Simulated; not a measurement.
# ErAuO3: from a guess to a relaxed structure, part 2 of 4

Where does this trial cell of ErAuO3 go when cell and atoms are let free?

DFT PBE, scalar-relativistic, plane waves, PAW; 4f electrons in the core of a trivalent norm-conserving potential.

**4. A loose first relaxation**

input.yaml reads:

```yaml
crystal:
  lattice:
    - [4.07040328, 0.0, 0.0]
    - [0.0, 4.07040328, 0.0]
    - [0.0, 0.0, 5.21784498]
  atoms:
    - { symbol: Er, position: [0.5, 0.5, 0.0] }
    - { symbol: Au, position: [0.5, 0.5, 0.5] }
    - { symbol: O, position: [0.0, 0.0, 0.5] }
    - { symbol: O, position: [0.0, 0.5, 0.5] }
    - { symbol: O, position: [0.5, 0.0, 0.5] }
basis:
  ecutwfc: 770
kpoints:
  mp_grid: { grid: [4, 4, 4] }
hamiltonian:
  xc: pbe
  pseudopotentials:
    kind: paw
    paw: { Er: "pseudopotentials/pbe/nc/lanthanide_3plus/Er.nc.paw" }
scf:
  occupations: { method: gaussian, width: 0.1 }
  lower_state_search: "off"
output:
  forces: true
  stress: true
  eigenvalues: true
relax:
  adjacent_minimum: "off"
  f_tol: 0.04
  max_steps: 70
  cell: { stress_tol: 0.4 }
```

Launch:

```bash
$ dft run input.yaml --threads 1 --pin off --max-ram 2560MiB --backend cpu --events-out ev --progress --plain --runs-dir out
```

The log of the run:

```text
Warning: RAYON_NUM_THREADS=1 ignored (pool sized by the plan → 1); use --threads N
Er: read from a norm-conserving record beside PAW files; such a site has no one-centre terms, and under a hybrid no exact exchange with its core (scaled_semilocal), whatever hamiltonian.pseudopotentials.frozen_core_exchange says
Engine: dft, aarch64-unknown-linux-gnu
Pseudopotentials: kind: paw
Pseudopotential: Er, nc, valence charge 11, recommended cutoff 761.918815 eV (normal), <dir>
Pseudopotential: Au, paw, valence charge 19, recommended cutoff 420 eV (normal), Au.paw
Pseudopotential: O, paw, valence charge 6, recommended cutoff 420 eV (normal), O.paw
Functional definition: PBE
  parameter kappa = 0.804
  parameter beta = 0.06672455060314922
  exchange = pbe_x(kappa = kappa, mu = beta*pi^2/3)
  correlation = pbe_c(beta = beta)
Crystal: 5 atoms, lattice volume = 86.450 Å³
Basis set: ecut = 770 eV, 4171 PW (Γ), exchange–correlation on 80×80×96 points (8 copies of the dense FFT grid, shifted against one another)
Bands: 29, of which v1, the nominal top of the filled ones, is band 24 counted from 1 (23 counted from 0)
Symmetry: 16 space group operations
Space group: P4/mmm (ITA 123), of the structure as read, at distance tolerance 4.4e-5 Å
k-points: 18 of 64
Non-local potential: Er, projectors of the file, l = 0: 2, l = 1: 2, l = 2: 2, l = 3: 1
Non-local potential: Au, projectors of the file, l = 0: 3, l = 1: 2, l = 2: 2, l = 3: 1
Non-local potential: O, projectors of the file, l = 0: 2, l = 1: 2, l = 2: 1
PAW form: soft (Blöchl's): semilocal exchange-correlation on the pseudo side does not see the compensation charge
PAW one-centre angular grid: Au, 590 points (default); XC on 64 Gauss nodes
PAW one-centre angular grid: O, 110 points (default); XC on 64 Gauss nodes
Initial density: superposition of atomic densities (chi_scale 0.1, normalization cell, long waves kept (reshape's long-wave potential 0.11 eV rms))
Initial wavefunctions: pseudopotential atomic-orbital guess
Functional: x = pbe(κ = 0.804, μ = 0.2195149727645171), c = pbe(β = 0.06672455060314922)
SCF iter   1: F=—  HF=-16079.208493 eV  |F-HF|=—  |Δ(HF+E_count)|=         —  Δρ=2.75e-1  dr2=1.77e2  ethr=3.10e-3  ⟨swp⟩=5.4  Hψ=1934  notcnv=0
preconditioner: auto → LDOS  [metal: Δε(μ)=0.031 eV  Ē_g=6.542 eV  σ=0.100 eV  W_gap=0.17  n_scr=20 (ndim 8)  ℏωp=22.6 eV  f_vac=0.051  D(μ)=7.63/eV (n_scr^D=98)  β→1.0]
SCF iter   2: F=—  HF=-16102.924751 eV  |F-HF|=—  |Δ(HF+E_count)|=    2.37e1  Δρ=3.05e-1  dr2=1.01e2  ethr=3.10e-3  ⟨swp⟩=5.2  Hψ=1974  notcnv=0  defer=3
SCF iter   3: F=—  HF=-16083.820204 eV  |F-HF|=—  |Δ(HF+E_count)|=    1.91e1  Δρ=1.81e-1  dr2=5.19e1  ethr=3.10e-3  ⟨swp⟩=4.2  Hψ=1512  notcnv=0  defer=6
SCF iter   4: F=—  HF=-16070.858784 eV  |F-HF|=—  |Δ(HF+E_count)|=    1.30e1  Δρ=7.33e-2  dr2=1.43e1  ethr=3.10e-3  ⟨swp⟩=4.1  Hψ=1503  notcnv=0  defer=9
SCF iter   5: F=—  HF=-16068.999099 eV  |F-HF|=—  |Δ(HF+E_count)|=    1.86e0  Δρ=3.74e-2  dr2=1.41e0  ethr=3.10e-3  ⟨swp⟩=3.8  Hψ=876  notcnv=0  defer=9
SCF iter   6: F=—  HF=-16068.777924 eV  |F-HF|=—  |Δ(HF+E_count)|=   2.21e-1  Δρ=2.90e-2  dr2=6.06e-1  ethr=2.94e-3  ⟨swp⟩=3.1  Hψ=695  notcnv=0  defer=4
SCF iter   7: F=—  HF=-16068.857289 eV  |F-HF|=—  |Δ(HF+E_count)|=   7.94e-2  Δρ=3.45e-2  dr2=1.77e0  ethr=1.26e-3  ⟨swp⟩=4.1  Hψ=1284  notcnv=0  defer=1  recentre
SCF iter   8: F=—  HF=-16068.673927 eV  |F-HF|=—  |Δ(HF+E_count)|=   1.83e-1  Δρ=1.30e-2  dr2=3.42e-1  ethr=1.26e-3  ⟨swp⟩=3.7  Hψ=1070  notcnv=0
SCF iter   9: F=—  HF=-16068.634326 eV  |F-HF|=—  |Δ(HF+E_count)|=   3.96e-2  Δρ=6.87e-3  dr2=9.81e-2  ethr=7.12e-4  ⟨swp⟩=1.3  Hψ=599  notcnv=0
SCF iter  10: F=—  HF=-16068.625179 eV  |F-HF|=—  |Δ(HF+E_count)|=   9.15e-3  Δρ=2.95e-3  dr2=1.98e-2  ethr=2.04e-4  ⟨swp⟩=2.3  Hψ=644  notcnv=0
SCF iter  11: F=—  HF=-16068.623556 eV  |F-HF|=—  |Δ(HF+E_count)|=   1.62e-3  Δρ=9.33e-4  dr2=1.64e-3  ethr=4.13e-5  ⟨swp⟩=1.1  Hψ=627  notcnv=0
SCF iter  12: F=—  HF=-16068.623467 eV  |F-HF|=—  |Δ(HF+E_count)|=   8.94e-5  Δρ=6.49e-4  dr2=6.95e-4  ethr=3.42e-6  ⟨swp⟩=1.2  Hψ=525  notcnv=0
SCF iter  13: F=—  HF=-16068.623410 eV  |F-HF|=—  |Δ(HF+E_count)|=   5.75e-5  Δρ=3.12e-4  dr2=1.46e-4  ethr=1.45e-6  ⟨swp⟩=1.1  Hψ=523  notcnv=0
SCF iter  14: F=—  HF=-16068.623390 eV  |F-HF|=—  |Δ(HF+E_count)|=   1.97e-5  Δρ=7.28e-5  dr2=6.56e-6  ethr=3.04e-7  ⟨swp⟩=1.1  Hψ=524  notcnv=0
SCF iter  15: F=—  HF=-16068.623309 eV  |F-HF|=—  |Δ(HF+E_count)|=   8.06e-5  Δρ=1.28e-5  dr2=1.73e-7  ethr=1.37e-8  ⟨swp⟩=2.1  Hψ=743  notcnv=0
SCF iter  16: F=-16068.623309 eV  HF=-16068.623309 eV  |F-HF|=8.46e-9  |Δ(HF+E_count)|=   3.04e-9  Δρ=3.98e-6  dr2=1.43e-8  ethr=2.08e-10  ⟨swp⟩=6.6  Hψ=2147  notcnv=0
SCF 1 converged in 16 iterations: F = -16068.623309 eV  dr2 = 1.43e-8
relax step   1: F+E_penalty+E_count = -16068.62330912 eV  Δ(F+E_penalty+E_count) = +0.000e0 eV  max|allowed force component| = 1.278e-29 eV/Å  Δτ_max = 0.0000 Å  P = +11.013 GPa  Ω = 86.450 Å³  (16 SCF iters, dr2 threshold 1.00e-7 eV, accepted)
Crystal: 5 atoms, lattice volume = 94.519 Å³
Basis set: ecut = 770 eV, 4621 PW (Γ), exchange–correlation on 80×80×96 points (8 copies of the dense FFT grid, shifted against one another)
Initial density: handed on by an earlier stage of this run
Initial wavefunctions: those handed on with the density
iter 1 solved again at ethr=2.62e-3 eV; its pass at ethr=3.10e-3 eV (dr2=1.26e0 eV) is discarded
SCF iter   1: F=—  HF=-16069.074961 eV  |F-HF|=—  |Δ(HF+E_count)|=         —  Δρ=2.19e-2  dr2=1.26e0  ethr=2.62e-3  ⟨swp⟩=1.0  Hψ=2796  notcnv=0
preconditioner: auto → LDOS  [metal: Δε(μ)=0.047 eV  Ē_g=8.122 eV  σ=0.100 eV  W_gap=0.25  n_scr=28 (ndim 8)  ℏωp=21.6 eV  f_vac=0.059  D(μ)=7.27/eV (n_scr^D=82)  β→1.0]
SCF iter   2: F=—  HF=-16069.097416 eV  |F-HF|=—  |Δ(HF+E_count)|=   2.25e-2  Δρ=3.06e-2  dr2=1.28e0  ethr=2.62e-3  ⟨swp⟩=2.9  Hψ=879  notcnv=0
SCF iter   3: F=—  HF=-16068.947813 eV  |F-HF|=—  |Δ(HF+E_count)|=   1.50e-1  Δρ=1.03e-2  dr2=1.22e-1  ethr=2.62e-3  ⟨swp⟩=1.8  Hψ=677  notcnv=0
SCF iter   4: F=—  HF=-16068.941225 eV  |F-HF|=—  |Δ(HF+E_count)|=   6.59e-3  Δρ=2.46e-3  dr2=3.65e-3  ethr=2.55e-4  ⟨swp⟩=1.7  Hψ=581  notcnv=0
SCF iter   5: F=—  HF=-16068.941797 eV  |F-HF|=—  |Δ(HF+E_count)|=   5.72e-4  Δρ=7.37e-4  dr2=5.79e-4  ethr=7.60e-6  ⟨swp⟩=2.2  Hψ=711  notcnv=0
SCF iter   6: F=—  HF=-16068.941794 eV  |F-HF|=—  |Δ(HF+E_count)|=   3.38e-6  Δρ=4.17e-4  dr2=1.37e-4  ethr=1.21e-6  ⟨swp⟩=2.1  Hψ=835  notcnv=0
SCF iter   7: F=—  HF=-16068.941891 eV  |F-HF|=—  |Δ(HF+E_count)|=   9.69e-5  Δρ=9.15e-5  dr2=8.55e-6  ethr=2.85e-7  ⟨swp⟩=2.1  Hψ=686  notcnv=0
SCF iter   8: F=—  HF=-16068.941890 eV  |F-HF|=—  |Δ(HF+E_count)|=   6.01e-7  Δρ=3.32e-5  dr2=7.91e-7  ethr=1.78e-8  ⟨swp⟩=2.4  Hψ=815  notcnv=0
SCF iter   9: F=-16068.941890 eV  HF=-16068.941890 eV  |F-HF|=6.84e-8  |Δ(HF+E_count)|=   3.76e-8  Δρ=9.73e-6  dr2=8.39e-8  ethr=1.04e-9  ⟨swp⟩=6.2  Hψ=2175  notcnv=0
SCF 2 converged in 9 iterations: F = -16068.941890 eV  dr2 = 8.39e-8
relax step   2: F+E_penalty+E_count = -16068.94189007 eV  Δ(F+E_penalty+E_count) = -3.186e-1 eV  max|allowed force component| = 7.613e-29 eV/Å  Δτ_max = 0.0000 Å  P = +2.286 GPa  Ω = 94.519 Å³  energy of the carried Pulay correction = -4.717e-4 eV  (9 SCF iters, dr2 threshold 5.00e-7 eV, accepted)
Crystal: 5 atoms, lattice volume = 96.919 Å³
Basis set: ecut = 770 eV, 4733 PW (Γ), exchange–correlation on 80×80×96 points (8 copies of the dense FFT grid, shifted against one another)
iter 1 solved again at ethr=1.94e-4 eV; its pass at ethr=3.10e-3 eV (dr2=9.30e-2 eV) is discarded
SCF iter   1: F=—  HF=-16068.972428 eV  |F-HF|=—  |Δ(HF+E_count)|=         —  Δρ=5.70e-3  dr2=9.49e-2  ethr=1.94e-4  ⟨swp⟩=1.0  Hψ=2539  notcnv=0
preconditioner: auto → LDOS  [metal: Δε(μ)=0.051 eV  Ē_g=7.798 eV  σ=0.100 eV  W_gap=0.27  n_scr=28 (ndim 8)  ℏωp=21.3 eV  f_vac=0.062  D(μ)=5.00/eV (n_scr^D=40)  β→1.0]
SCF iter   2: F=—  HF=-16068.962309 eV  |F-HF|=—  |Δ(HF+E_count)|=   1.01e-2  Δρ=2.91e-3  dr2=1.13e-2  ethr=1.94e-4  ⟨swp⟩=1.9  Hψ=605  notcnv=0
SCF iter   3: F=—  HF=-16068.961577 eV  |F-HF|=—  |Δ(HF+E_count)|=   7.31e-4  Δρ=8.35e-4  dr2=1.02e-3  ethr=2.36e-5  ⟨swp⟩=1.8  Hψ=653  notcnv=0
SCF iter   4: F=—  HF=-16068.961471 eV  |F-HF|=—  |Δ(HF+E_count)|=   1.06e-4  Δρ=2.48e-4  dr2=5.82e-5  ethr=2.12e-6  ⟨swp⟩=1.9  Hψ=608  notcnv=0
SCF iter   5: F=—  HF=-16068.961671 eV  |F-HF|=—  |Δ(HF+E_count)|=   1.99e-4  Δρ=8.26e-5  dr2=6.31e-6  ethr=1.21e-7  ⟨swp⟩=2.6  Hψ=846  notcnv=0
SCF iter   6: F=-16068.961670 eV  HF=-16068.961670 eV  |F-HF|=3.63e-7  |Δ(HF+E_count)|=   7.25e-7  Δρ=2.59e-5  dr2=4.83e-7  ethr=1.04e-9  ⟨swp⟩=5.6  Hψ=2570  notcnv=0
SCF 3 converged in 6 iterations: F = -16068.961670 eV  dr2 = 4.83e-7
relax step   3: F+E_penalty+E_count = -16068.96166970 eV  Δ(F+E_penalty+E_count) = -1.978e-2 eV  max|allowed force component| = 9.230e-30 eV/Å  Δτ_max = 0.0000 Å  P = +0.372 GPa  Ω = 96.919 Å³  energy of the carried Pulay correction = -6.048e-4 eV  (6 SCF iters, dr2 threshold 5.00e-7 eV, accepted)
Basis set: ecut = 770 eV, 4733 PW (Γ), exchange–correlation on 80×80×108 points (8 copies of the dense FFT grid, shifted against one another)
Initial wavefunctions: pseudopotential atomic-orbital guess (no wavefunctions were taken with the density)
iter 1 solved again at ethr=3.27e-7 eV; its pass at ethr=3.10e-3 eV (dr2=1.57e-4 eV) is discarded
SCF iter   1: F=—  HF=-16068.958696 eV  |F-HF|=—  |Δ(HF+E_count)|=         —  Δρ=3.95e-4  dr2=9.16e-6  ethr=3.27e-7  ⟨swp⟩=3.1  Hψ=3368  notcnv=0
preconditioner: auto → LDOS  [metal: Δε(μ)=0.033 eV  Ē_g=7.727 eV  σ=0.100 eV  W_gap=0.19  n_scr=28 (ndim 8)  ℏωp=21.3 eV  f_vac=0.061  D(μ)=5.24/eV (n_scr^D=48)  β→1.0]
SCF iter   2: F=—  HF=-16068.962755 eV  |F-HF|=—  |Δ(HF+E_count)|=   4.06e-3  Δρ=6.52e-5  dr2=8.07e-6  ethr=1.91e-8  ⟨swp⟩=2.2  Hψ=826  notcnv=0
SCF iter   3: F=—  HF=-16068.962747 eV  |F-HF|=—  |Δ(HF+E_count)|=   7.25e-6  Δρ=2.77e-5  dr2=7.25e-7  ethr=1.68e-8  ⟨swp⟩=1.1  Hψ=523  notcnv=0
SCF iter   4: F=—  HF=-16068.962737 eV  |F-HF|=—  |Δ(HF+E_count)|=   1.05e-5  Δρ=8.20e-6  dr2=6.62e-8  ethr=1.51e-9  ⟨swp⟩=1.7  Hψ=542  notcnv=0
SCF iter   5: F=—  HF=-16068.962737 eV  |F-HF|=—  |Δ(HF+E_count)|=   4.81e-8  Δρ=4.04e-6  dr2=2.31e-8  ethr=1.38e-10  ⟨swp⟩=2.1  Hψ=763  notcnv=0
SCF iter   6: F=-16068.962737 eV  HF=-16068.962737 eV  |F-HF|=2.65e-9  |Δ(HF+E_count)|=   5.10e-9  Δρ=1.50e-6  dr2=1.94e-9  ethr=6.67e-12  ⟨swp⟩=4.0  Hψ=2088  notcnv=0
SCF 4 converged in 6 iterations: F = -16068.962737 eV  dr2 = 1.94e-9
relax step   4: F+E_penalty+E_count = -16068.96273701 eV  Δ(F+E_penalty+E_count) = -1.067e-3 eV  max|allowed force component| = 1.104e-29 eV/Å  Δτ_max = 0.0000 Å  P = +0.390 GPa  Ω = 96.919 Å³  stress off target by 4.07e-1 GPa  SCF on the basis re-selected at this cell (its energy is not comparable with the rows above)  (6 SCF iters)
basis re-selected at this cell: Δ(F+E_penalty+E_count) = -1.067e-3 eV, ΔP = +0.018 GPa vs the last step (what re-selecting the basis moved, of the pressure what is left beyond the Pulay correction that the steps carried, after the strain that the cell walked since its last selection, with what the two solves' SCF thresholds leave and, on support functions, any second-order correction that the steps lacked; it is no measure of the basis error at this ecutwfc). The dense FFT grid was sized anew with the basis: this SCF ran on 40×40×54 points, the steps before it on 40×40×48, so part of this shift can come from that change (see relax.cell in the input reference). This SCF's stress stands 4.07e-1 GPa from its target on what of the cell is left free (relax.cell.stress_tol is 4.00e-1 GPa) and its largest allowed force component is 1.10e-29 eV/Å (relax.f_tol is 4.00e-2 eV/Å): not within both, so this SCF does not close the relaxation
Crystal: 5 atoms, lattice volume = 97.418 Å³
Basis set: ecut = 770 eV, 4757 PW (Γ), exchange–correlation on 80×80×108 points (8 copies of the dense FFT grid, shifted against one another)
iter 1 solved again at ethr=9.50e-6 eV; its pass at ethr=3.10e-3 eV (dr2=4.56e-3 eV) is discarded
SCF iter   1: F=—  HF=-16068.963992 eV  |F-HF|=—  |Δ(HF+E_count)|=         —  Δρ=1.28e-3  dr2=4.90e-3  ethr=9.50e-6  ⟨swp⟩=2.1  Hψ=2250  notcnv=0
preconditioner: auto → LDOS  [metal: Δε(μ)=0.041 eV  Ē_g=7.712 eV  σ=0.100 eV  W_gap=0.23  n_scr=28 (ndim 8)  ℏωp=21.3 eV  f_vac=0.062  D(μ)=5.15/eV (n_scr^D=40)  β→1.0]
SCF iter   2: F=—  HF=-16068.963544 eV  |F-HF|=—  |Δ(HF+E_count)|=   4.48e-4  Δρ=6.35e-4  dr2=4.59e-4  ethr=9.50e-6  ⟨swp⟩=1.9  Hψ=600  notcnv=0
SCF iter   3: F=—  HF=-16068.963509 eV  |F-HF|=—  |Δ(HF+E_count)|=   3.48e-5  Δρ=1.96e-4  dr2=5.24e-5  ethr=9.57e-7  ⟨swp⟩=2.4  Hψ=819  notcnv=0
SCF iter   4: F=—  HF=-16068.963360 eV  |F-HF|=—  |Δ(HF+E_count)|=   1.50e-4  Δρ=5.05e-5  dr2=3.01e-6  ethr=1.09e-7  ⟨swp⟩=2.1  Hψ=702  notcnv=0
SCF iter   5: F=-16068.963359 eV  HF=-16068.963359 eV  |F-HF|=1.79e-7  |Δ(HF+E_count)|=   3.65e-7  Δρ=1.51e-5  dr2=2.62e-7  ethr=8.61e-10  ⟨swp⟩=7.1  Hψ=2454  notcnv=0
SCF 5 converged in 5 iterations: F = -16068.963359 eV  dr2 = 2.62e-7
relax step   5: F+E_penalty+E_count = -16068.96335917 eV  Δ(F+E_penalty+E_count) = -6.222e-4 eV  max|allowed force component| = 9.309e-30 eV/Å  Δτ_max = 0.0000 Å  P = +0.025 GPa  Ω = 97.418 Å³  energy of the carried Pulay correction = -2.632e-5 eV  (5 SCF iters, dr2 threshold 4.13e-7 eV, accepted)
iter 1 solved again at ethr=2.99e-7 eV; its pass at ethr=3.10e-3 eV (dr2=1.43e-4 eV) is discarded
SCF iter   1: F=—  HF=-16068.962905 eV  |F-HF|=—  |Δ(HF+E_count)|=         —  Δρ=1.35e-4  dr2=5.95e-7  ethr=2.99e-7  ⟨swp⟩=3.1  Hψ=3379  notcnv=0
preconditioner: auto → LDOS  [metal: Δε(μ)=0.032 eV  Ē_g=7.699 eV  σ=0.100 eV  W_gap=0.18  n_scr=28 (ndim 8)  ℏωp=21.3 eV  f_vac=0.062  D(μ)=5.25/eV (n_scr^D=48)  β→1.0]
SCF iter   2: F=—  HF=-16068.963386 eV  |F-HF|=—  |Δ(HF+E_count)|=   4.81e-4  Δρ=1.42e-5  dr2=3.06e-7  ethr=1.24e-9  ⟨swp⟩=2.3  Hψ=956  notcnv=0
SCF iter   3: F=—  HF=-16068.963386 eV  |F-HF|=—  |Δ(HF+E_count)|=   1.09e-7  Δρ=5.62e-6  dr2=3.45e-8  ethr=6.37e-10  ⟨swp⟩=2.3  Hψ=763  notcnv=0
SCF iter   4: F=—  HF=-16068.963386 eV  |F-HF|=—  |Δ(HF+E_count)|=   1.70e-8  Δρ=2.98e-6  dr2=6.24e-9  ethr=7.20e-11  ⟨swp⟩=2.1  Hψ=774  notcnv=0
SCF iter   5: F=-16068.963386 eV  HF=-16068.963386 eV  |F-HF|=2.37e-9  |Δ(HF+E_count)|=   5.60e-8  Δρ=1.18e-6  dr2=1.75e-9  ethr=6.67e-12  ⟨swp⟩=5.4  Hψ=2073  notcnv=0
SCF 6 converged in 5 iterations: F = -16068.963386 eV  dr2 = 1.75e-9
relax step   6: F+E_penalty+E_count = -16068.96338625 eV  Δ(F+E_penalty+E_count) = -2.708e-5 eV  max|allowed force component| = 1.144e-29 eV/Å  Δτ_max = 0.0000 Å  P = +0.024 GPa  Ω = 97.418 Å³  stress off target by 2.56e-2 GPa  SCF on the basis re-selected at this cell (its energy is not comparable with the rows above)  (5 SCF iters)
basis re-selected at this cell: Δ(F+E_penalty+E_count) = -2.708e-5 eV, ΔP = -0.001 GPa vs the last step (what re-selecting the basis moved, of the pressure what is left beyond the Pulay correction that the steps carried, after the strain that the cell walked since its last selection, with what the two solves' SCF thresholds leave and, on support functions, any second-order correction that the steps lacked; it is no measure of the basis error at this ecutwfc). This SCF's stress stands 2.56e-2 GPa from its target on what of the cell is left free (relax.cell.stress_tol is 4.00e-1 GPa) and its largest allowed force component is 1.14e-29 eV/Å (relax.f_tol is 4.00e-2 eV/Å): within both
SCF converged after 5 iterations
Free energy (F): -16068.963386 eV
Harris-Foulkes:  -16068.963386 eV  (|F-HF|=2.37e-9)
Internal energy: -16068.937121 eV  (E = F + TS)
E sigma→0 (E₀):  -16068.950254 eV
Entropy (-TS):   -0.026265 eV (-5.253 meV/atom)
Fermi energy:    7.897008 eV
--- Per-component energies (eV) ---
  E_band       = -671.553506
  E_kinetic    = 1409.579436
  E_local      = -5830.177669  (includes V_loc(G=0)·N_el)
  E_nonlocal   = 213.684913
  E_hartree    = 2375.976694
  E_xc         = -754.990561
  E_vxc        = -754.619716  (∫ρ·V_xc dr)
  E_paw        = -10175.533687  (= ΣΔE_a)
  E_vpaw       = -461.971444  (= ΣTr[D̂ρ^β])
  E_aug_tail   = 0.000450  (compensation charges beyond the density's cutoff)
  E_ewald      = -3307.476697
  E_smearing   = -0.026265  (= −TS)
  E_closure    = 0.000000  (closes the sum)
  Σ components = -16068.963386   (vs F -16068.963386, Δ=0.00e0)
--- Forces (eV/Å), atoms counted from 1 ---
  atom   1  Er    -0.00000000    -0.00000000     0.00000000
  atom   2  Au     0.00000000    -0.00000000     0.00000000
  atom   3  O      0.00000000    -0.00000000     0.00000000
  atom   4  O     -0.00000000     0.00000000     0.00000000
  atom   5  O     -0.00000000     0.00000000     0.00000000
  max |Σ_I F_I| component: 1.54e-29 eV/Å
--- Stress (GPa, compression-positive) ---
        0.025614       0.000000       0.000000
        0.000000       0.025614       0.000000
        0.000000       0.000000       0.020823
  P = ⅓ Tr σ = 0.0240 GPa (0.240 kbar)
--- Band table (eV; the first three rows and the last of 18) ---
  k-point 0: bands = ["-98.8788", "-50.4633", "-50.2583", "-50.2583", "-45.3945", "-19.0824", "-19.0824", "-19.0709", "-12.1114", "-10.6917", "-8.0757", "1.3290", "1.5318", "1.5318", "2.5156", "2.5156", "3.0075", "3.1637", "3.7963", "3.7963", "4.5844", "4.9188", "5.5676", "6.7797", "7.8401", "7.9705", "9.1099", "9.1099", "10.1357"]
  k-point 1: bands = ["-98.8788", "-50.4639", "-50.2583", "-50.2583", "-45.3932", "-19.0895", "-19.0827", "-19.0827", "-12.1068", "-10.6913", "-8.0748", "1.5216", "1.5216", "1.7704", "2.5979", "2.5979", "2.9186", "3.0098", "3.7869", "3.7869", "4.5850", "4.8326", "6.0735", "6.7291", "7.9591", "8.0141", "9.1058", "9.1058", "9.8866"]
  k-point 2: bands = ["-98.8788", "-50.4644", "-50.2583", "-50.2583", "-45.3920", "-19.1079", "-19.0831", "-19.0831", "-12.1021", "-10.6909", "-8.0740", "1.5126", "1.5126", "2.4931", "2.5235", "2.6832", "2.6832", "3.0121", "3.7757", "3.7757", "4.5861", "4.7531", "6.5728", "6.7071", "8.1847", "8.3909", "8.4630", "9.0975", "9.0975"]
  k-point 17: bands = ["-98.8788", "-50.4643", "-50.2593", "-50.2593", "-45.3902", "-19.1196", "-19.1196", "-19.0997", "-10.5976", "-10.5976", "-9.5965", "-0.5087", "-0.4574", "1.6848", "1.6848", "1.9901", "2.8358", "5.3663", "5.5199", "5.7722", "5.7722", "6.0423", "6.0423", "6.9536", "7.1880", "8.2197", "8.6237", "8.6237", "10.1913"]
--- Relaxed structure (4 steps of the walk, 4 accepted, 2 SCFs on fresh bases) ---
  F+E_penalty+E_count = -16068.96338625 eV   max|allowed force component| = 1.144e-29 eV/Å   (the final SCF, on the basis selected at the relaxed cell)
  cell:  # Å, volume = 97.4181 Å³
    - [4.1844552625276865, -7.091681668406131e-34, 0.0]
    - [-7.091681668406131e-34, 4.1844552625276865, 0.0]
    - [0.0, 0.0, 5.56367832699557]
  atoms:
    - { symbol: Er, position: [0.5, 0.5, 0.0] }
    - { symbol: Au, position: [0.5, 0.5, 0.5] }
    - { symbol: O, position: [1.3221990465290605e-34, 5.942156120343777e-36, 0.5] }
    - { symbol: O, position: [6.120051151940385e-35, 0.5, 0.5] }
    - { symbol: O, position: [0.5, -5.609469308007253e-36, 0.5] }
```

Wall time 44 s (1 thread of Arm Neoverse V1, shared host); peak memory 0.45 GiB.

The steps of the relaxation:

```
step  energy from step 1 (eV/cell)  largest force component (eV/Å)  pressure (GPa)  volume (Å³)
   1                        0.0000                          0.0000           11.01        86.45
   2                       -0.3186                          0.0000            2.29        94.52
   3                       -0.3384                          0.0000            0.37        96.92
   4                       -0.3394                          0.0000            0.39        96.92
   5                       -0.3400                          0.0000            0.02        97.42
   6                       -0.3401                          0.0000            0.02        97.42
```

Step 1 is the start. Steps 4, 6 each repeat the geometry before them on a plane-wave basis chosen anew, so the energy can jump there without any move.

|  | before | after | change |
| --- | --- | --- | --- |
| a (Å) | 4.070 | 4.184 | +2.8 % |
| b (Å) | 4.070 | 4.184 | +2.8 % |
| c (Å) | 5.218 | 5.564 | +6.6 % |
| volume (Å³/atom) | 17.29 | 19.48 | +12.7 % |
| shortest distance (Å) | 2.035 | 2.092 | +2.8 % |
| space group (0.01 Å) | P4/mmm | P4/mmm | same |

The run keeps the 16 symmetry operations of the start, so it could not have lowered the symmetry.

(Part 2 of 4 ends here.)
